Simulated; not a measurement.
**A bilayer of two HfTe₂ sheets of the 1T type: two sheets slid over each other**

A grid of calculations on a bilayer of two HfTe₂ sheets of the 1T type (6 atoms in the cell), to see where the energy is lowest and how it rises around there.

Computed with an electronic-structure code (DFT PBE+D3(BJ), scalar-relativistic, plane waves, PAW, unless a step's input says otherwise).

6 further runs of the same task are left out: 2 that didn't finish, 4 set aside as unsound or not needed.

### Step 1. The system as given

The structure is trigonal, space group P-3m1 (No. 164). The conventional cell has a = 3.905 Å, b = 3.905 Å, c = 32.000 Å, α = 90.00°, β = 90.00°, γ = 120.00°. Hf (site symmetry -3m) is surrounded by 6 Te at 2.88 Å. Te (site symmetry 3m) is surrounded by 3 Hf at 2.88 Å.

Coordinates:

```
Hf Te
1.0
     3.90474    0.00000    0.00000
    -1.95237    3.38161    0.00000
     0.00000    0.00000   32.00000
Hf Te
1 2
Direct
  0.00000 0.00000 0.50000
  0.33333 0.66667 0.55609
  0.66667 0.33333 0.44391
```

This sheet was relaxed beforehand with the same method; its gap on the mesh is none (metal).

### Step 2. The lower layer alone in the bilayer's cell

A dipole layer in the vacuum cancels the field that periodic copies would set up if the slab's two faces differ.

File input.yaml:

```yaml
crystal:
  lattice:
    - [3.9047441923, 0.0, 0.0]
    - [-1.9523720961, 3.3816076658, 0.0]
    - [0.0, 0.0, 24.6797097392]
  atoms:
    - { symbol: Hf, position: [0.0, 0.0, 0.2550648894] }
    - { symbol: Te, position: [0.3333333333, 0.6666666667, 0.3277937607] }
    - { symbol: Te, position: [0.6666666667, 0.3333333333, 0.182336018] }
basis:
  ecutwfc: 420
kpoints:
  mp_grid: { grid: [9, 9, 1] }
hamiltonian:
  xc: pbe
  dispersion: d3bj
scf:
  occupations: { method: gaussian, width: 0.1 }
output:
  forces: true
  eigenvalues: true
efield:
  axis: 3
  dipole_correction: true
  ramp_width: 0.04
```

Run with:

```sh
$ dft run input.yaml --threads 1 --pin off --max-ram 3072MiB --backend cpu --events-out ev --progress --plain --runs-dir out
```

The program printed:

```text
[... 32 lines left out ...]
SCF 1 converged in 7 iterations: F = -29684.628830 eV  dr2 = 3.02e-8
SCF converged after 7 iterations
Free energy (F): -29684.628830 eV
Harris-Foulkes:  -29684.628830 eV  (|F-HF|=1.59e-8)
Internal energy: -29684.621098 eV  (E = F + TS)
E sigma→0 (E₀):  -29684.624964 eV
Entropy (-TS):   -0.007732 eV (-2.577 meV/atom)
Fermi energy:    -0.301619 eV
Dipole field:    D = 0.000007 V/Å  (p = 0.000012 e·Å, saw-weighted, corrected)
Work function:   Φ+ = 4.7326 eV   Φ− = 4.7328 eV
Levels:          The Fermi level and band energies are counted from a zero that moves with the ramp; work functions are not
--- Per-component energies (eV) ---
  E_band       = -1310.433858
  E_kinetic    = 782.041384
  E_local      = -69187.570478  (includes V_loc(G=0)·N_el)
  E_nonlocal   = -1864.438525
  E_hartree    = 34384.012630
  E_xc         = -547.818358
  E_vxc        = -473.427547  (∫ρ·V_xc dr)
  E_paw        = -16251.669419  (= ΣΔE_a)
  E_vpaw       = 664.909364  (= ΣTr[D̂ρ^β])
  E_aug_tail   = -0.000396  (compensation charges beyond the density's cutoff)
  E_efield     = 0.000000  (sawtooth field / dipole correction)
  E_vefield    = 0.000000  (∫n·V_field dr)
  E_ewald      = 23001.735039
  E_disp       = -0.912976  (pairwise vdW)
  E_smearing   = -0.007732  (= −TS)
  E_closure    = -0.000000  (closes the sum)
  Σ components = -29684.628830   (vs F -29684.628830, Δ=0.00e0)
--- Forces (eV/Å), atoms counted from 1 ---
  atom   1  Hf     0.00000000    -0.00000000     0.00000857
  atom   2  Te     0.00000000    -0.00000000    -0.02120561
  atom   3  Te     0.00000000     0.00000000     0.02119613
  max |Σ_I F_I| component: 9.18e-7 eV/Å
--- Band table (eV; the first three rows and the last of 12) ---
  k-point 0: bands = ["-63.0937", "-36.6364", "-36.6364", "-36.6332", "-36.6332", "-36.6130", "-36.6130", "-36.6126", "-36.6126", "-36.6017", "-36.6010", "-31.7111", "-31.7046", "-31.7046", "-13.0897", "-13.0654", "-13.0646", "-13.0498", "-13.0498", "-13.0455", "-13.0455", "-12.3031", "-11.3073", "-4.8662", "-2.1919", "-2.1919", "-1.8086", "0.2284", "0.2284", "0.6711", "0.7310", "0.7310", "3.5589", "3.9364", "3.9364"]
  k-point 1: bands = ["-63.0935", "-36.6360", "-36.6358", "-36.6336", "-36.6326", "-36.6136", "-36.6133", "-36.6125", "-36.6123", "-36.6014", "-36.6007", "-31.7146", "-31.7082", "-31.7067", "-13.0880", "-13.0659", "-13.0637", "-13.0511", "-13.0495", "-13.0479", "-13.0453", "-12.1681", "-11.2577", "-4.7091", "-2.7549", "-2.1571", "-1.4487", "-0.9996", "-0.3553", "0.5854", "1.2681", "1.3049", "3.2384", "3.8155", "3.9444"]
  k-point 2: bands = ["-63.0929", "-36.6352", "-36.6346", "-36.6342", "-36.6311", "-36.6144", "-36.6136", "-36.6128", "-36.6119", "-36.6004", "-36.5997", "-31.7395", "-31.7121", "-31.7008", "-13.0840", "-13.0691", "-13.0606", "-13.0539", "-13.0506", "-13.0491", "-13.0445", "-11.7988", "-11.1232", "-4.3093", "-3.4205", "-2.5955", "-2.1303", "-1.3882", "-0.9249", "0.2199", "1.6927", "1.8252", "2.9846", "3.7744", "4.5583"]
  k-point 11: bands = ["-63.0916", "-36.6355", "-36.6314", "-36.6314", "-36.6303", "-36.6145", "-36.6145", "-36.6131", "-36.6130", "-36.5980", "-36.5980", "-31.7619", "-31.7619", "-31.6833", "-13.0766", "-13.0763", "-13.0536", "-13.0536", "-13.0515", "-13.0515", "-13.0457", "-10.6877", "-10.6877", "-4.5069", "-3.9505", "-3.9504", "-2.8504", "-2.4966", "-2.4966", "1.4272", "1.8223", "1.8223", "3.6450", "3.6450", "4.4661"]
```

It took 4.9 s on 1 thread of AMD EPYC 9R45 (Zen 5), shared host; peak memory 0.54 GiB.

Read from this run: work function 4.73 eV.

Plane-averaged electrostatic potential energy of an electron across the slab, counted from the Fermi level:

z (Å), V (eV) and a bar:
```
     0.00       4.73 ##############################
     0.27       4.73 ##############################
     0.55       4.73 ##############################
     0.82       4.73 ##############################
     1.10       4.73 ##############################
     1.37       4.73 ##############################
     1.65       4.72 ##############################
     1.92       4.70 ##############################
     2.19       4.65 ##############################
     2.47       4.56 ##############################
     2.74       4.36 #############################
     3.02       3.92 ############################
     3.29       2.97 ##########################
     3.84      -1.55 ################
     4.11      -0.96 ##################
     4.39       0.88 ######################
     4.66       0.25 ####################
     4.94      -2.60 ##############
     5.21      -4.30 ##########
     5.48      -4.64 ##########
     5.76      -6.56 #####
     6.03      -8.44 #
     6.31      -9.00 
     6.58      -8.33 #
     6.86      -6.35 ######
     7.13      -4.58 ##########
     7.40      -4.24 ##########
     7.68      -2.35 ###############
     7.95       0.44 #####################
     8.23       0.78 #####################
     8.50      -1.12 #################
     8.78      -1.45 ################
     9.05       0.99 ######################
     9.32       3.09 ##########################
     9.60       3.97 ############################
     9.87       4.39 #############################
    10.15       4.57 ##############################
    10.69       4.70 ##############################
    10.97       4.72 ##############################
    11.24       4.73 ##############################
    11.52       4.73 ##############################
    11.79       4.73 ##############################
    12.07       4.73 ##############################
    12.34       4.73 ##############################
    12.61       4.73 ##############################
    12.89       4.73 ##############################
    13.16       4.73 ##############################
    13.44       4.73 ##############################
    13.71       4.73 ##############################
    13.99       4.73 ##############################
```

### Step 3. The grid

Atoms count from 1 in the order of the input.

The upper layer of a bilayer is slid over the lower one; relaxed at each slide: nothing; the origin of the map has Te6 above Te2; the distance between the facing planes is held at 3.88 Å.

The axes are (1) slide of the upper layer along the first cell vector, from Te6 above Te2: 6 values from 0.000 to 0.833, periodic; (2) slide of the upper layer along the second cell vector, from Te6 above Te2: 6 values from 0.000 to 0.833, periodic.

Nothing else is relaxed. Points are written as (first, second).

The two vectors of the plane (Å): (3.905, 0.000, 0.000); (-1.952, 3.382, 0.000).

Of the runs on the grid, 8 are shown in the steps below; the others differ only in the two coordinates.

### Step 4. The run at (0/6, 0/6) of the map's two axes

input.yaml, as its differences from that of step 2:

```diff
@@ -9,2 +9,5 @@
     - { symbol: Te, position: [0.6666666667, 0.3333333333, 0.182336018] }
+    - { symbol: Hf, position: [-0.3333333333, 0.3333333333, 0.5577367988] }
+    - { symbol: Te, position: [0.0, 1.0, 0.6304656701] }
+    - { symbol: Te, position: [0.3333333333, 0.6666666667, 0.4850079274] }
 basis:
```

Run with:

```sh
$ dft run input.yaml --threads 1 --pin off --max-ram 3072MiB --backend cpu --events-out ev --progress --plain --runs-dir out
```

The program printed (excerpt; [...] marks lines left out):

```text
Warning: RAYON_NUM_THREADS=1 ignored (pool sized by the plan → 1); use --threads N
[...]
Pseudopotentials: kind: paw
Pseudopotential: Hf, paw, valence charge 26, recommended cutoff 420 eV (normal), Hf.paw
Pseudopotential: Te, paw, valence charge 16, recommended cutoff 420 eV (normal), Te.paw
Functional definition: PBE
[...]
Crystal: 6 atoms, lattice volume = 325.879 Å³
Basis set: ecut = 420 eV, 6479 PW (Γ), exchange–correlation on 54×54×360 points (8 copies of the dense FFT grid, shifted against one another)
Bands: 70, of which v1, the nominal top of the filled ones, is band 58 counted from 1 (57 counted from 0)
Symmetry: 6 space group operations
k-points: 12 of 81 (time reversal used)
[...]
SCF converged after 7 iterations
Free energy (F): -59369.505643 eV
[...]
E sigma→0 (E₀):  -59369.499708 eV
Entropy (-TS):   -0.011870 eV (-1.978 meV/atom)
Fermi energy:    4.126284 eV
Dipole field:    D = -0.000013 V/Å  (p = -0.000024 e·Å, saw-weighted, corrected)
Work function:   Φ+ = 4.7526 eV   Φ− = 4.7523 eV
Levels:          The Fermi level and band energies are counted from a zero that moves with the ramp; work functions are not
[...]
--- Forces (eV/Å), atoms counted from 1 ---
  atom   1  Hf     0.00000000    -0.00000000     0.06303120
  atom   2  Te    -0.00000000    -0.00000000    -0.04201065
  atom   3  Te     0.00000000     0.00000000     0.01771983
  atom   4  Hf    -0.00000000     0.00000000    -0.06303493
  atom   5  Te    -0.00000000    -0.00000000    -0.01771838
  atom   6  Te     0.00000000     0.00000000     0.04201336
[...]
--- Band table (eV; the first three rows and the last of 12) ---
[...]
```

Wall time 10 s (1 thread of AMD EPYC 9R45 (Zen 5), shared host); peak memory 0.64 GiB.

From the log: work function 4.75 eV.

### Step 5. Grid point (0/6, 2/6) of the map's two axes

input.yaml, as its differences from that of step 4:

```diff
@@ -9,5 +9,5 @@
     - { symbol: Te, position: [0.6666666667, 0.3333333333, 0.182336018] }
-    - { symbol: Hf, position: [-0.3333333333, 0.3333333333, 0.5577367988] }
-    - { symbol: Te, position: [0.0, 1.0, 0.6304656701] }
-    - { symbol: Te, position: [0.3333333333, 0.6666666667, 0.4850079274] }
+    - { symbol: Hf, position: [-0.3333333333, 0.6666666667, 0.5577367988] }
+    - { symbol: Te, position: [0.0, 1.3333333333, 0.6304656701] }
+    - { symbol: Te, position: [0.3333333333, 1.0, 0.4850079274] }
 basis:
```

Run with:

```sh
$ dft run input.yaml --threads 1 --pin off --max-ram 3072MiB --backend cpu --events-out ev --progress --plain --runs-dir out
```

The program printed (excerpt; [...] marks lines left out):

```text
[...]
SCF converged after 7 iterations
Free energy (F): -59369.532352 eV
[...]
E sigma→0 (E₀):  -59369.525364 eV
Entropy (-TS):   -0.013976 eV (-2.329 meV/atom)
Fermi energy:    4.121406 eV
Dipole field:    D = 0.000001 V/Å  (p = 0.000001 e·Å, saw-weighted, corrected)
Work function:   Φ+ = 4.7476 eV   Φ− = 4.7476 eV
Levels:          The Fermi level and band energies are counted from a zero that moves with the ramp; work functions are not
[...]
--- Forces (eV/Å), atoms counted from 1 ---
  atom   1  Hf    -0.00245430    -0.00409138     0.05423324
  atom   2  Te     0.00706189    -0.01746561     0.04858659
  atom   3  Te     0.00333895    -0.00220133     0.01955278
  atom   4  Hf     0.00245435     0.00409138    -0.05423342
  atom   5  Te    -0.00333907     0.00220135    -0.01955541
  atom   6  Te    -0.00706187     0.01746566    -0.04858637
[...]
--- Band table (eV; the first three rows and the last of 41) ---
[...]
```

Run time: 33 s. Hardware: 1 thread of AMD EPYC 9R45 (Zen 5), shared host; peak memory 0.94 GiB.

From the log: work function 4.75 eV.

### Step 6. Changed: basis.precision f64, hubbard.sites [{species: Hf, l: d, u_eff: 4.0}], hubbard.double_counting fll, eigensolver.kind davidson

input.yaml, as its differences from that of step 5:

```diff
@@ -14,2 +14,3 @@
   ecutwfc: 420
+  precision: f64
 kpoints:
@@ -19,4 +20,6 @@
   dispersion: d3bj
+  hubbard: { sites: [{ species: Hf, l: d, u_eff: 4.0 }], double_counting: fll }
 scf:
   occupations: { method: gaussian, width: 0.1 }
+  eigensolver: { kind: davidson }
 output:
```

Run with:

```sh
$ dft run input.yaml --threads 1 --pin off --max-ram 3072MiB --backend cpu --events-out ev --progress --plain --runs-dir out
```

The program printed (excerpt; [...] marks lines left out):

```text
Warning: RAYON_NUM_THREADS=1 ignored (pool sized by the plan → 1); use --threads N
Hf: projections on atomic orbitals take those of the free atom [Kr 4d10] 4f14 5s2 5p6 5d2 6s2, of charge +0.00 (hamiltonian.pseudopotentials.projection_atoms); the dataset's partial waves leave at most 4.9e-5 of an orbital's norm unspanned inside its sphere
Te: projections on atomic orbitals take those of the free atom [Kr] 4d10 5s2 5p4, of charge +0.00 (hamiltonian.pseudopotentials.projection_atoms); the dataset's partial waves leave at most 7.8e-6 of an orbital's norm unspanned inside its sphere
[...]
[... 4 set-up lines as earlier in the session ...]
[...]
SCF converged after 11 iterations
Free energy (F): -59361.929798 eV
[...]
E sigma→0 (E₀):  -59361.927430 eV
Entropy (-TS):   -0.004737 eV (-0.790 meV/atom)
Fermi energy:    4.726193 eV
Dipole field:    D = 0.000002 V/Å  (p = 0.000004 e·Å, saw-weighted, corrected)
Work function:   Φ+ = 4.2731 eV   Φ− = 4.2732 eV
Levels:          The Fermi level and band energies are counted from a zero that moves with the ramp; work functions are not
[...]
--- Forces (eV/Å), atoms counted from 1 ---
  atom   1  Hf     0.00091871    -0.00249354     0.03632519
  atom   2  Te     0.01030632    -0.02258267     0.29921636
  atom   3  Te     0.00243731    -0.00301622    -0.23721934
  atom   4  Hf    -0.00091867     0.00249351    -0.03632259
  atom   5  Te    -0.00243736     0.00301617     0.23721875
  atom   6  Te    -0.01030634     0.02258277    -0.29921824
[...]
--- Band table (eV; the first three rows and the last of 41) ---
[...]
Occupation matrices written to <dir>
```

Run time: 87 s. Hardware: 1 thread of AMD EPYC 9R45 (Zen 5), shared host; peak memory 1.3 GiB.

```tsv
run	ending	energy change	gap (eV)	force (eV/Å)	cycles	time
step 5	converged	0	0.00	0.05	7	33 s
variant	converged	+1.27 eV/atom (U changed: no physical gain or loss)	0.09	0.30	11	87 s
```

Changing the arithmetic precision, Hubbard U and solver moves the energy by +1.27 eV/atom, and the mesh shows a spacing of 0.09 eV at the Fermi level, which on a coarse mesh need not be a gap and the largest force goes from 0.05 to 0.30 eV/Å. The U term adds an energy of its own, so the shift says nothing about which run is better. Cost: 11 SCF cycles against 7, 87 s against 33 s.

### Step 7. Grid point (2/6, 4/6) of the map's two axes

input.yaml, as its differences from that of step 5:

```diff
@@ -9,5 +9,5 @@
     - { symbol: Te, position: [0.6666666667, 0.3333333333, 0.182336018] }
-    - { symbol: Hf, position: [-0.3333333333, 0.6666666667, 0.5577367988] }
-    - { symbol: Te, position: [0.0, 1.3333333333, 0.6304656701] }
-    - { symbol: Te, position: [0.3333333333, 1.0, 0.4850079274] }
+    - { symbol: Hf, position: [0.0, 1.0, 0.5577367988] }
+    - { symbol: Te, position: [0.3333333333, 1.6666666667, 0.6304656701] }
+    - { symbol: Te, position: [0.6666666667, 1.3333333333, 0.4850079274] }
 basis:
```

Run with:

```sh
$ dft run input.yaml --threads 1 --pin off --max-ram 3072MiB --backend cpu --events-out ev --progress --plain --runs-dir out
```

The program printed (excerpt; [...] marks lines left out):

```text
[...]
SCF converged after 7 iterations
Free energy (F): -59369.549509 eV
[...]
E sigma→0 (E₀):  -59369.542509 eV
Entropy (-TS):   -0.014001 eV (-2.333 meV/atom)
Fermi energy:    4.120983 eV
Dipole field:    D = -0.000012 V/Å  (p = -0.000022 e·Å, saw-weighted, corrected)
Work function:   Φ+ = 4.7445 eV   Φ− = 4.7442 eV
Levels:          The Fermi level and band energies are counted from a zero that moves with the ramp; work functions are not
[...]
--- Forces (eV/Å), atoms counted from 1 ---
  atom   1  Hf     0.00000000    -0.00000000     0.05916761
  atom   2  Te     0.00000000    -0.00000000     0.09364534
  atom   3  Te    -0.00000000     0.00000000     0.01956189
  atom   4  Hf    -0.00000000     0.00000000    -0.05916815
  atom   5  Te    -0.00000000    -0.00000000    -0.01956811
  atom   6  Te    -0.00000000     0.00000000    -0.09364159
[...]
--- Band table (eV; the first three rows and the last of 12) ---
[...]
```

It took 9.4 s on 1 thread of AMD EPYC 9R45 (Zen 5), shared host; peak memory 0.64 GiB.

Read from this run: work function 4.74 eV.

### Step 8. The run at (4/6, 2/6) of the map's two axes

input.yaml, as its differences from that of step 7:

```diff
@@ -9,5 +9,5 @@
     - { symbol: Te, position: [0.6666666667, 0.3333333333, 0.182336018] }
-    - { symbol: Hf, position: [0.0, 1.0, 0.5577367988] }
-    - { symbol: Te, position: [0.3333333333, 1.6666666667, 0.6304656701] }
-    - { symbol: Te, position: [0.6666666667, 1.3333333333, 0.4850079274] }
+    - { symbol: Hf, position: [0.3333333333, 0.6666666667, 0.5577367988] }
+    - { symbol: Te, position: [0.6666666667, 1.3333333333, 0.6304656701] }
+    - { symbol: Te, position: [1.0, 1.0, 0.4850079274] }
 basis:
```

Run with:

```sh
$ dft run input.yaml --threads 1 --pin off --max-ram 3072MiB --backend cpu --events-out ev --progress --plain --runs-dir out
```

The program printed (excerpt; [...] marks lines left out):

```text
[...]
SCF converged after 7 iterations
Free energy (F): -59369.540964 eV
[...]
E sigma→0 (E₀):  -59369.533563 eV
Entropy (-TS):   -0.014804 eV (-2.467 meV/atom)
Fermi energy:    4.118972 eV
Dipole field:    D = -0.000011 V/Å  (p = -0.000020 e·Å, saw-weighted, corrected)
Work function:   Φ+ = 4.7451 eV   Φ− = 4.7449 eV
Levels:          The Fermi level and band energies are counted from a zero that moves with the ramp; work functions are not
[...]
--- Forces (eV/Å), atoms counted from 1 ---
  atom   1  Hf     0.00000000    -0.00000000     0.04463069
  atom   2  Te     0.00000000    -0.00000000     0.08480468
  atom   3  Te    -0.00000000     0.00000000     0.01995506
  atom   4  Hf    -0.00000000     0.00000000    -0.04463069
  atom   5  Te     0.00000000    -0.00000000    -0.01996298
  atom   6  Te    -0.00000000     0.00000000    -0.08479938
[...]
--- Band table (eV; the first three rows and the last of 12) ---
[...]
```

Run time: 9.5 s. Hardware: 1 thread of AMD EPYC 9R45 (Zen 5), shared host; peak memory 0.64 GiB.

Read from this run: work function 4.75 eV.

### Step 9. Grid point (0/6, 1/6) of the map's two axes

input.yaml, as its differences from that of step 8:

```diff
@@ -9,5 +9,5 @@
     - { symbol: Te, position: [0.6666666667, 0.3333333333, 0.182336018] }
-    - { symbol: Hf, position: [0.3333333333, 0.6666666667, 0.5577367988] }
-    - { symbol: Te, position: [0.6666666667, 1.3333333333, 0.6304656701] }
-    - { symbol: Te, position: [1.0, 1.0, 0.4850079274] }
+    - { symbol: Hf, position: [-0.3333333333, 0.5, 0.5577367988] }
+    - { symbol: Te, position: [0.0, 1.1666666667, 0.6304656701] }
+    - { symbol: Te, position: [0.3333333333, 0.8333333333, 0.4850079274] }
 basis:
```

Run with:

```sh
$ dft run input.yaml --threads 1 --pin off --max-ram 3072MiB --backend cpu --events-out ev --progress --plain --runs-dir out
```

The program printed (excerpt; [...] marks lines left out):

```text
[...]
SCF converged after 7 iterations
Free energy (F): -59369.514572 eV
[...]
E sigma→0 (E₀):  -59369.508209 eV
Entropy (-TS):   -0.012727 eV (-2.121 meV/atom)
Fermi energy:    4.124113 eV
Dipole field:    D = 0.000002 V/Å  (p = 0.000003 e·Å, saw-weighted, corrected)
Work function:   Φ+ = 4.7512 eV   Φ− = 4.7512 eV
Levels:          The Fermi level and band energies are counted from a zero that moves with the ramp; work functions are not
[...]
--- Forces (eV/Å), atoms counted from 1 ---
  atom   1  Hf     0.00084188    -0.00399405     0.05967031
  atom   2  Te     0.00773692    -0.01581127    -0.01095303
  atom   3  Te     0.00226227    -0.00270007     0.01848556
  atom   4  Hf    -0.00084235     0.00399361    -0.05967091
  atom   5  Te    -0.00226182     0.00270042    -0.01848564
  atom   6  Te    -0.00773665     0.01581139     0.01095138
[...]
--- Band table (eV; the first three rows and the last of 41) ---
[...]
```

Run time: 38 s. Hardware: 1 thread of AMD EPYC 9R45 (Zen 5), shared host; peak memory 0.94 GiB.

From the log: work function 4.75 eV.

[end of part 1 of 2]
